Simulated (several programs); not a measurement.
**BeGeP2 (ordering on zincblende) from semi-empirical methods to plane-wave DFT**

An ordered 4-atom cell of BeGeP2 on the zincblende lattice (R3m), relaxed with r2SCAN in the unnamed code, was computed with several methods. The symmetry is R3m (No. 160, trigonal); conventional cell a = 3.676 Å, c = 17.946 Å, 17.50 Å³ an atom. Be is surrounded by 4 P at 2.17–2.22 Å; Ge is surrounded by 4 P at 2.26–2.36 Å; P is surrounded by 3 Be at 2.17 Å and 1 Ge at 2.26 Å; P is surrounded by 1 Be at 2.22 Å and 3 Ge at 2.36 Å. Spin-unpolarised throughout. Whether this structure exists isn't addressed.

```
CELL_PARAMETERS angstrom
1.83805 1.06120 5.98184
-1.83805 1.06120 5.98184
0.00000 -2.12240 5.98184
ATOMIC_POSITIONS crystal
Be 0.00729 0.00729 0.00729
Ge 0.49268 0.49268 0.49268
P 0.36649 0.36649 0.36649
P 0.88354 0.88354 0.88354
```

Gaps and times are for a single point on this cell; volume and bulk modulus come from each method's own relaxation or energy curve at fixed shape, which is too stiff where a cell has free coordinates or axes. Times are rough, from shared hosts (Arm Neoverse V1; Arm Neoverse V2), and each method has its own mesh and cell size. A double dagger marks a value from a curve with shape and coordinates held. A star marks a curve whose lowest point is an end point. PM6 (MOPAC), PM7 (MOPAC), GFN1-xTB (tblite), GFN2-xTB (tblite) treat a cluster of cells at its zone centre, which samples few k points: where these miss a band edge, the gap comes out too large for that reason alone. Gaps from k meshes are read at a limited set of points (mesh, symmetry points, PBE's band edges), so each method's own least gap may be somewhat smaller. xTB and the PM methods were fitted mostly to molecules, and can miss a solid's gap by electronvolts. Minimal bases can be far off for gaps. Times of the plane-wave ladder aren't listed, since it ran on unlike processors and cards. GLLB-SC's gap includes the derivative discontinuity. d marks a direct gap, i an indirect one (no mark: not told apart), a dash a value that wasn't computed or didn't pass its checks.

```csv
method,kind,gap (eV),own volume (Å³/atom),bulk modulus (GPa),atoms computed,processor time
PBEsol,semilocal,–,17.25,–,4,–
light PBE (260 eV and a coarse mesh),light plane-wave,0.09 i,–,–,4,1.9 s
GFN1-xTB (tblite),tight binding,1.54,17.74‡,99‡,cluster,–
PBE,semilocal,0.07 i,17.76,85‡,4,–
LDA,semilocal,overlap 0.05,16.85,–,4,–
PBE/single zeta (GPAW),small basis,0,–,–,4,–
PBE/SZV (CP2K),small basis,0.83 d,–,–,4,–
GFN2-xTB (tblite),tight binding,1.45,18.60‡,72‡,cluster,–
r2SCAN,semilocal,0.28 i,17.50,93‡,4,–
PBE/DZVP (CP2K),small basis,0.05 i,18.26‡,77‡,4,–
PM6 (MOPAC),semi-empirical,4.99,–,–,cluster,–
PM7 (MOPAC),semi-empirical,2.99,15.76*‡,213*‡,cluster,–
PBE+SOC,semilocal,0.05 i,–,–,4,–
GLLB-SC (GPAW),model potential,0.47,–,–,4,–
HSE06,hybrid,0.73 i,17.41,–,4,–
PBE0,hybrid,1.38 i,–,–,4,–
HSE06+SOC,hybrid,0.74 i,–,–,4,–
```

Against HSE06 (0.73 eV) and with closed or daggered gaps left aside, the nearest gap at the points sampled is that of HSE06+SOC (+0.01 eV) and the farthest that of PM6 (MOPAC) (+4.26 eV). HSE06 is only a yardstick of convenience, and nearness to it can be luck.

Volumes against r2SCAN's: PBEsol -1.5 %, PBE +1.5 %, LDA -3.7 %, HSE06 -0.5 %.

Only the rows marked +SOC include spin-orbit coupling.
